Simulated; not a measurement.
# LaCu2 (P6/mmm): melt, quench and glass, part 3 of 4

What does a liquid and a glass of the formula of LaCu2 (P6/mmm) look like? Random packing, a short run at 2400 K, a quench and a relaxation.

DFT PBE, scalar-relativistic, plane waves, PAW. Earlier steps stand in the parts before.

## Step 13: Relaxing the quenched cell, volume free

input.yaml

```yaml
crystal:
  lattice:
    - [8.1681085875, 0.0, 0.0]
    - [0.0, 8.1681085875, 0.0]
    - [0.0, 0.0, 8.1681085875]
  atoms:
    - { symbol: Cu, position: [0.9064952993, 0.8562205155, 0.2629515685] }
    - { symbol: Cu, position: [0.1559450758, 0.592096492, 0.6209671794] }
    - { symbol: Cu, position: [0.0089966812, 0.5879566886, 0.3560013514] }
    - { symbol: Cu, position: [0.7974277221, 0.1291649641, 0.4658537774] }
    - { symbol: Cu, position: [0.5096524177, 0.6519189593, 0.1357407567] }
    - { symbol: Cu, position: [0.7236101365, 0.8378860171, 0.0159225494] }
    - { symbol: Cu, position: [0.4291583797, 0.9405410844, 0.3495694024] }
    - { symbol: Cu, position: [0.0193111232, 0.3489814131, 0.5603865667] }
    - { symbol: Cu, position: [0.6742308196, 0.0691049046, 0.1887651766] }
    - { symbol: Cu, position: [0.2255275319, 0.7666390724, 0.2534128145] }
    - { symbol: Cu, position: [0.7669723392, 0.455295787, 0.4635807902] }
    - { symbol: Cu, position: [0.7997653957, 0.8351868855, 0.646252642] }
    - { symbol: Cu, position: [0.3410317909, 0.9795471328, 0.0768577682] }
    - { symbol: Cu, position: [0.6695719198, 0.7558825946, 0.3890700559] }
    - { symbol: Cu, position: [0.287101424, 0.0967046129, 0.5896679615] }
    - { symbol: Cu, position: [0.0595424836, 0.8790711597, 0.5213880322] }
    - { symbol: La, position: [0.3214457388, 0.3775470961, 0.9099773718] }
    - { symbol: La, position: [0.0328847895, 0.0903479988, 0.8260233237] }
    - { symbol: La, position: [0.4684766346, 0.7283189586, 0.7810440499] }
    - { symbol: La, position: [0.7766939776, 0.4684646332, 0.8399281571] }
    - { symbol: La, position: [0.0699098116, 0.187348685, 0.2580583632] }
    - { symbol: La, position: [0.3978246059, 0.3645952196, 0.392594153] }
    - { symbol: La, position: [0.0744923493, 0.7018116865, 0.9561303697] }
    - { symbol: La, position: [0.5885488981, 0.1219430226, 0.8163523296] }
basis:
  ecutwfc: 420
kpoints:
  mp_grid: { grid: [1, 1, 1] }
hamiltonian:
  xc: pbe
scf:
  occupations: { method: gaussian, width: 0.05 }
output:
  forces: true
  stress: true
  eigenvalues: true
relax:
  adjacent_minimum: "off"
  f_tol: 0.05
  max_steps: 45
  cell: { stress_tol: 0.3, fix: [shape] }
```

Started as:

```console
> dft run input.yaml --threads 8 --pin off --max-ram 14336MiB --backend cpu --events-out ev --progress --plain --runs-dir out
```

What it wrote, cut to the lines that bear on the results:

```text
Warning: RAYON_NUM_THREADS=8 ignored (pool sized by the plan → 8); use --threads N
[...]
Pseudopotentials: kind: paw
Pseudopotential: Cu, paw, valence charge 19, recommended cutoff 420 eV (normal), Cu.paw
Pseudopotential: La, paw, valence charge 11, recommended cutoff 420 eV (normal), La.paw
Functional definition: PBE
[...]
Crystal: 24 atoms, lattice volume = 544.960 Å³
[...]
relax step   9: F+E_penalty+E_count = -156004.89319608 eV  Δ(F+E_penalty+E_count) = -3.288e-2 eV  max|allowed force component| = 2.204e-1 eV/Å  Δτ_max = 0.1608 Å  P = -0.014 GPa  Ω = 480.450 Å³  energy of the carried Pulay correction = +1.369e-2 eV  fix = [alpha, beta, gamma, b/a, c/a]  [...]
relax step  10: F+E_penalty+E_count = -156004.93364395 eV  Δ(F+E_penalty+E_count) = -4.045e-2 eV  max|allowed force component| = 1.906e-1 eV/Å  Δτ_max = 0.0695 Å  P = -0.056 GPa  Ω = 480.799 Å³  energy of the carried Pulay correction = +1.361e-2 eV  fix = [alpha, beta, gamma, b/a, c/a]  [...]
```

## Step 14: More of the same log: the quenched cell relaxed, volume free

The log, continued:

```text
relax step  11: F+E_penalty+E_count = -156004.95353084 eV  Δ(F+E_penalty+E_count) = -1.989e-2 eV  max|allowed force component| = 2.289e-1 eV/Å  Δτ_max = 0.2000 Å  P = -0.001 GPa  Ω = 481.983 Å³  energy of the carried Pulay correction = +1.334e-2 eV  fix = [alpha, beta, gamma, b/a, c/a]  reactions: b/a +2.309, c/a -2.632 GPa; alpha -1.053, beta +0.619, gamma -1.543 GPa/rad  (9 SCF iters, dr2 threshold 2.27e-6 eV, accepted)
relax step  12: F+E_penalty+E_count = -156004.99108860 eV  Δ(F+E_penalty+E_count) = -3.756e-2 eV  max|allowed force component| = 9.451e-2 eV/Å  Δτ_max = 0.0733 Å  P = +0.104 GPa  Ω = 482.766 Å³  energy of the carried Pulay correction = +1.317e-2 eV  fix = [alpha, beta, gamma, b/a, c/a]  reactions: b/a +2.470, c/a -2.840 GPa; alpha -1.142, beta +0.510, gamma -1.608 GPa/rad  (8 SCF iters, dr2 threshold 2.40e-6 eV, accepted)
relax step  13: F+E_penalty+E_count = -156005.00525288 eV  Δ(F+E_penalty+E_count) = -1.416e-2 eV  max|allowed force component| = 7.960e-2 eV/Å  Δτ_max = 0.0630 Å  P = -0.015 GPa  Ω = 484.176 Å³  energy of the carried Pulay correction = +1.285e-2 eV  fix = [alpha, beta, gamma, b/a, c/a]  reactions: b/a +2.504, c/a -2.948 GPa; alpha -1.137, beta +0.401, gamma -1.674 GPa/rad  (8 SCF iters, dr2 threshold 5.58e-7 eV, accepted)
relax step  14: F+E_penalty+E_count = -156004.96987838 eV  Δ(F+E_penalty+E_count) = +3.537e-2 eV  max|allowed force component| = 2.421e-1 eV/Å  Δτ_max = 0.2000 Å  P = -0.095 GPa  Ω = 487.755 Å³  energy of the carried Pulay correction = +1.205e-2 eV  fix = [alpha, beta, gamma, b/a, c/a]  (10 SCF iters, dr2 threshold 3.96e-7 eV, rejected (line search))
relax step  15: F+E_penalty+E_count = -156005.01552407 eV  Δ(F+E_penalty+E_count) = -1.027e-2 eV  max|allowed force component| = 5.512e-2 eV/Å  Δτ_max = 0.0721 Å  P = -0.016 GPa  Ω = 484.906 Å³  energy of the carried Pulay correction = +1.269e-2 eV  fix = [alpha, beta, gamma, b/a, c/a]  reactions: b/a +2.400, c/a -3.019 GPa; alpha -1.050, beta +0.354, gamma -1.685 GPa/rad  (13 SCF iters, accepted)
relax step  16: F+E_penalty+E_count = -156005.01695277 eV  Δ(F+E_penalty+E_count) = -1.429e-3 eV  max|allowed force component| = 3.988e-2 eV/Å  Δτ_max = 0.0518 Å  P = -0.025 GPa  Ω = 485.346 Å³  energy of the carried Pulay correction = +1.259e-2 eV  fix = [alpha, beta, gamma, b/a, c/a]  reactions: b/a +2.358, c/a -3.057 GPa; alpha -1.046, beta +0.349, gamma -1.714 GPa/rad  (9 SCF iters, dr2 threshold 1.90e-7 eV, accepted)
Basis set: ecut = 420 eV, 9459 PW (Γ), exchange–correlation on 108×108×108 points (8 copies of the dense FFT grid, shifted against one another)
Initial wavefunctions: pseudopotential atomic-orbital guess (no wavefunctions were taken with the density)
iter 1 solved again at ethr=7.86e-7 eV; its pass at ethr=3.10e-3 eV (dr2=3.08e-3 eV) is discarded
SCF iter   1: F=—  HF=-156004.995268 eV  |F-HF|=—  |Δ(HF+E_count)|=         —  Δρ=2.10e-4  dr2=3.62e-5  ethr=7.86e-7  ⟨swp⟩=4.0  Hψ=1731  notcnv=0
preconditioner: auto → Resta (q_TF=auto, 2.633 Å⁻¹)  ε∞=16.1  [insulator: Δε(μ)=0.480 eV  Ē_g=6.830 eV  σ=0.050 eV  W_gap=1.00  n_scr=146 (ndim 8)  ℏωp=26.5 eV  f_vac=0.001  D(μ)=0.00/eV (n_scr^D=0)  ε∞_Penn≈16.1]
SCF iter   2: F=—  HF=-156004.995132 eV  |F-HF|=—  |Δ(HF+E_count)|=   1.35e-4  Δρ=2.43e-4  dr2=1.86e-4  ethr=9.25e-9  ⟨swp⟩=2.0  Hψ=432  notcnv=0
SCF iter   3: F=—  HF=-156004.995381 eV  |F-HF|=—  |Δ(HF+E_count)|=   2.49e-4  Δρ=5.52e-5  dr2=3.11e-6  ethr=9.25e-9  ⟨swp⟩=2.0  Hψ=430  notcnv=0
SCF iter   4: F=—  HF=-156004.996133 eV  |F-HF|=—  |Δ(HF+E_count)|=   7.52e-4  Δρ=1.60e-5  dr2=7.47e-7  ethr=7.92e-10  ⟨swp⟩=3.0  Hψ=444  notcnv=0
SCF iter   5: F=—  HF=-156004.996134 eV  |F-HF|=—  |Δ(HF+E_count)|=   6.99e-7  Δρ=1.52e-5  dr2=7.07e-7  ethr=1.91e-10  ⟨swp⟩=2.0  Hψ=429  notcnv=0
SCF iter   6: F=—  HF=-156004.996134 eV  |F-HF|=—  |Δ(HF+E_count)|=   1.24e-7  Δρ=3.41e-6  dr2=2.73e-8  ethr=1.80e-10  ⟨swp⟩=2.0  Hψ=402  notcnv=0
SCF iter   7: F=-156004.996134 eV  HF=-156004.996134 eV  |F-HF|=5.56e-9  |Δ(HF+E_count)|=   8.61e-9  Δρ=1.19e-6  dr2=4.46e-9  ethr=2.20e-12  ⟨swp⟩=7.0  Hψ=1143  notcnv=0
SCF 17 converged in 7 iterations: F = -156004.996134 eV  dr2 = 4.46e-9
relax step  17: F+E_penalty+E_count = -156004.99613384 eV  Δ(F+E_penalty+E_count) = +2.082e-2 eV  max|allowed force component| = 4.021e-2 eV/Å  Δτ_max = 0.0000 Å  P = +0.003 GPa  Ω = 485.346 Å³  fix = [alpha, beta, gamma, b/a, c/a]  reactions: b/a +2.357, c/a -3.057 GPa; alpha -1.045, beta +0.349, gamma -1.714 GPa/rad  stress off target by 3.48e-3 GPa on what of the cell is left free  SCF on the basis re-selected at this cell (its energy is not comparable with the rows above)  (7 SCF iters)
basis re-selected at this cell: Δ(F+E_penalty+E_count) = +2.082e-2 eV, ΔP = +0.028 GPa vs the last step (what re-selecting the basis moved, of the pressure what is left beyond the Pulay correction that the steps carried, after the strain that the cell walked since its last selection, with what the two solves' SCF thresholds leave and, on support functions, any second-order correction that the steps lacked; it is no measure of the basis error at this ecutwfc). The dense FFT grid was sized anew with the basis: this SCF ran on 54×54×54 points, the steps before it on 60×60×60, so part of this shift can come from that change (see relax.cell in the input reference). This SCF's stress stands 3.48e-3 GPa from its target on what of the cell is left free (relax.cell.stress_tol is 3.00e-1 GPa) and its largest allowed force component is 4.02e-2 eV/Å (relax.f_tol is 5.00e-2 eV/Å): within both
SCF converged after 7 iterations
Free energy (F): -156004.996134 eV
Harris-Foulkes:  -156004.996134 eV  (|F-HF|=5.56e-9)
Internal energy: -156004.996134 eV  (E = F + TS)
E sigma→0 (E₀):  -156004.996134 eV
Fermi energy:    13.122663 eV
--- Per-component energies (eV) ---
  E_band       = -7032.873015
  E_kinetic    = 6346.363735
  E_local      = -99651.920782  (includes V_loc(G=0)·N_el)
  E_nonlocal   = 6982.020952
  E_hartree    = 45019.546858
  E_xc         = -2545.492843
  E_vxc        = -3026.475291  (∫ρ·V_xc dr)
  E_paw        = -69928.382485  (= ΣΔE_a)
  E_vpaw       = -7721.955390  (= ΣTr[D̂ρ^β])
  E_aug_tail   = 0.004553  (compensation charges beyond the density's cutoff)
  E_ewald      = -42227.136122
  E_smearing   = -0.000000  (= −TS)
  E_closure    = 0.000000  (closes the sum)
  Σ components = -156004.996134   (vs F -156004.996134, Δ=0.00e0)
--- Forces (eV/Å), atoms counted from 1 ---
  atom   1  Cu    -0.00759285    -0.00131820     0.00725301
  atom   2  Cu    -0.02480891    -0.04021440    -0.00842068
  atom   3  Cu     0.00618270     0.00983668    -0.00615540
  atom   4  Cu     0.01666781     0.01936398     0.00279348
  atom   5  Cu     0.01505454     0.00355824     0.00328499
  atom   6  Cu     0.00379180    -0.00165335     0.00162394
  atom   7  Cu    -0.00180222    -0.00441718     0.00618144
  atom   8  Cu     0.00246366     0.00542490    -0.00003629
  atom   9  Cu    -0.00765232    -0.01019525     0.00269629
  atom  10  Cu     0.00482390    -0.01421158     0.00979757
  atom  11  Cu     0.01996611     0.00740466    -0.00979349
  atom  12  Cu    -0.01399844    -0.00272008    -0.00625706
  atom  13  Cu     0.00259279     0.00090214     0.00402110
  atom  14  Cu     0.00568025    -0.00535768     0.00183209
  atom  15  Cu     0.00043733     0.00219658    -0.00698571
  atom  16  Cu     0.00153100    -0.00649186    -0.00968224
  atom  17  La     0.01350768    -0.01368704    -0.00316615
  atom  18  La     0.00368693     0.01375853    -0.00438432
  atom  19  La     0.00465315     0.00765396     0.00378775
  atom  20  La    -0.01924028     0.01390175     0.01166165
  atom  21  La     0.00289706     0.00395967     0.00092091
  atom  22  La    -0.00855369     0.00445178    -0.01279304
  atom  23  La    -0.00005739     0.01212323    -0.00271026
  atom  24  La    -0.02022422    -0.00427640     0.01454995
  max |Σ_I F_I| component: 1.95e-5 eV/Å
--- Stress (GPa, compression-positive) ---
        0.703353       1.714398      -0.349236
        1.714398       2.360712       1.045490
       -0.349236       1.045490      -3.053629
  P = ⅓ Tr σ = 0.0035 GPa (0.035 kbar)
--- Band table (eV) ---
  k-point 0: bands = ["-99.7140", "-99.6187", "-99.5868", "-99.5817", "-99.5755", "-99.5511", "-99.5310", "-99.5028", "-99.4626", "-99.4453", "-99.4172", "-99.3966", "-99.3091", "-99.3024", "-99.2904", "-99.2139", "-57.1741", "-57.0672", "-57.0557", "-57.0361", "-57.0284", "-57.0127", "-56.9993", "-56.9903", "-56.9765", "-56.9569", "-56.9499", "-56.9424", "-56.9361", "-56.9250", "-56.9152", "-56.9061", "-56.9022", "-56.8976", "-56.8951", "-56.8926", "-56.8749", "-56.8730", "-56.8706", "-56.8572", "-56.8499", "-56.8420", "-56.8203", "-56.8194", "-56.8167", "-56.8002", "-56.7983", "-56.7708", "-56.7669", "-56.7644", "-56.7254", "-56.7182", "-56.7148", "-56.7105", "-56.7003", "-56.6616", "-56.6589", "-56.6509", "-56.6457", "-56.6377", "-56.6247", "-56.6191", "-56.5923", "-56.5396", "-19.7750", "-19.7046", "-19.6979", "-19.4779", "-19.4249", "-19.3891", "-19.2456", "-19.1067", "-4.6405", "-4.4411", "-4.0647", "-4.0066", "-3.9055", "-3.8270", "-3.5908", "-3.5134", "-3.4806", "-3.4376", "-3.3724", "-3.3092", "-3.2801", "-3.2122", "-3.1435", "-3.0754", "-3.0442", "-2.9366", "-2.8921", "-2.8374", "-2.6104", "-2.4341", "-2.1794", "-2.0385", "6.1481", "7.7298", "8.2424", "8.4382", "8.6179", "8.7517", "8.8654", "9.1069", "9.2040", "9.2256", "9.3200", "9.3423", "9.3610", "9.4210", "9.4446", "9.4799", "9.5185", "9.5536", "9.5637", "9.6083", "9.6247", "9.6538", "9.6653", "9.6914", "9.7062", "9.7363", "9.7768", "9.7995", "9.8180", "9.8235", "9.8322", "9.8634", "9.8882", "9.9089", "9.9659", "10.0050", "10.0221", "10.0711", "10.0863", "10.0976", "10.1303", "10.1505", "10.1664", "10.1793", "10.2419", "10.2510", "10.2895", "10.3250", "10.3531", "10.3943", "10.4270", "10.4642", "10.4744", "10.5025", "10.5294", "10.5699", "10.5771", "10.6105", "10.6595", "10.6789", "10.6962", "10.7161", "10.7266", "10.7461", "10.7515", "10.7890", "10.8089", "10.8324", "10.8462", "10.8496", "10.8917", "10.8998", "10.9245", "10.9372", "10.9733", "10.9917", "11.0281", "11.0291", "11.0511", "11.0666", "11.1116", "11.1645", "11.1790", "11.1995", "11.2613", "11.3136", "11.3322", "11.4825", "11.5147", "11.6409", "11.8968", "11.9430", "12.0617", "12.1499", "12.3191", "12.3766", "12.5561", "12.6995", "12.7469", "12.8825", "13.3628", "13.4099", "13.5670", "13.7229", "13.8149", "13.8977", "13.9573", "14.0415", "14.0535", "14.1458", "14.2200", "14.3004", "14.3988", "14.4243", "14.5256", "14.5644", "14.5773", "14.6103", "14.6486", "14.7291", "14.7748", "14.8169", "14.8260", "14.8464", "14.8871", "14.8877", "14.9362", "14.9489", "14.9620", "14.9717", "14.9945", "15.0126", "15.0328", "15.0414", "15.0716", "15.0787", "15.1009", "15.1160", "15.1391", "15.1558"]
--- Relaxed structure (16 steps of the walk, 15 accepted, 1 SCFs on fresh bases) ---
  F+E_penalty+E_count = -156004.99613384 eV   max|allowed force component| = 4.021e-2 eV/Å   (the final SCF, on the basis selected at the relaxed cell)
  cell:  # Å, volume = 485.3461 Å³
    - [7.8586966322562715, 2.5987243127325868e-111, 1.0355208567573977e-112]
    - [2.5987243127325868e-111, 7.8586966322562715, 3.172422495685257e-112]
    - [1.0355208567573977e-112, 3.172422495685257e-112, 7.8586966322562715]
  atoms:
    - { symbol: Cu, position: [0.918289041110212, 0.8395467270240575, 0.21345406888836238] }
    - { symbol: Cu, position: [0.17404127100739877, 0.5770431900385297, 0.5718531149973544] }
    - { symbol: Cu, position: [-0.057812973678318766, 0.5764861970328691, 0.3722679079541684] }
    - { symbol: Cu, position: [0.766427416719779, -0.021254096534054946, 0.4534146920041219] }
    - { symbol: Cu, position: [0.46361944043090453, 0.6860443479535873, 0.08940648535825482] }
    - { symbol: Cu, position: [0.7162309611911163, 0.845305789074126, -0.013642919237129509] }
    - { symbol: Cu, position: [0.46161864363532557, 1.0012017775172846, 0.3648203193366487] }
    - { symbol: Cu, position: [-0.015972465387309922, 0.35083566896468854, 0.6285771865460121] }
    - { symbol: Cu, position: [0.6843448117987837, 0.11115615718606801, 0.15125058801581326] }
    - { symbol: Cu, position: [0.2535109102954955, 0.764133610964464, 0.30707373398394294] }
    - { symbol: Cu, position: [0.7148290204815873, 0.48917527192472154, 0.5739972210250112] }
    - { symbol: Cu, position: [0.8384694359364931, 0.7584232909516617, 0.6763785080680538] }
    - { symbol: Cu, position: [0.36334527627357044, 0.9954623219992307, 0.0674914752717015] }
    - { symbol: Cu, position: [0.6490923868131723, 0.7101699891411686, 0.33874367219176865] }
    - { symbol: Cu, position: [0.27131395049403845, 0.12687133199190487, 0.5857704859927068] }
    - { symbol: Cu, position: [0.06964862959031011, 0.8884303174099225, 0.5180643337190367] }
    - { symbol: La, position: [0.3496765669631832, 0.373738569077569, 0.8965059697575409] }
    - { symbol: La, position: [0.02228495690976998, 0.08461018902434575, 0.864455689809361] }
    - { symbol: La, position: [0.4594099159719717, 0.7992779516359471, 0.696242665573234] }
    - { symbol: La, position: [0.7797150965199464, 0.4808247677504911, 0.9732900636681849] }
    - { symbol: La, position: [0.04035855211261966, 0.18362475607988665, 0.2776226808758682] }
    - { symbol: La, position: [0.4278327986362688, 0.393886057703343, 0.3744132943093093] }
    - { symbol: La, position: [0.11793341689611825, 0.6665780160887218, 0.9453873459802655] }
    - { symbol: La, position: [0.6364102848775631, 0.14100338399946535, 0.7496579269104079] }
```

Wall time 57 s (8 threads of Arm Neoverse V1, shared host); peak memory 0.82 GiB.

Relaxation path:

```csv
step,energy from step 1 (eV/cell),largest force component (eV/Å),pressure (GPa),volume (Å³)
1,0.0000,0.8428,-3.79,544.96
2,-1.7596,0.7089,-0.46,498.66
3,-2.3899,0.4132,0.74,480.71
4,-2.8255,0.2951,0.62,476.54
5,-3.1977,0.2144,0.06,477.87
6,-3.5305,0.2608,0.13,476.46
7,-3.7503,0.1667,-0.05,477.77
8,-3.9074,0.2399,0.28,476.58
9,-3.9403,0.2204,-0.01,480.45
10,-3.9807,0.1906,-0.06,480.80
11,-4.0006,0.2289,0.00,481.98
12,-4.0382,0.0945,0.10,482.77
13,-4.0523,0.0796,-0.01,484.18
14x,-4.0170,0.2421,-0.09,487.75
15,-4.0626,0.0551,-0.02,484.91
16,-4.0640,0.0399,-0.02,485.35
17,-4.0432,0.0402,0.00,485.35
```

Step 1 is the start. Step 17 repeats the geometry before on a plane-wave basis chosen anew for that cell, so the energy can jump there without any move; the table keeps such jumps. 1 step was tried and not accepted (marked x).

| input's cell | before | after | change |
| --- | --- | --- | --- |
| a (Å) | 8.168 | 7.859 | -3.8 % |
| b (Å) | 8.168 | 7.859 | -3.8 % |
| c (Å) | 8.168 | 7.859 | -3.8 % |
| volume (Å³/atom) | 22.71 | 20.22 | -10.9 % |

The atom that moved most is Cu4, by 1.21 Å, apart from the change of the cell.

[end of part 3 of 4]
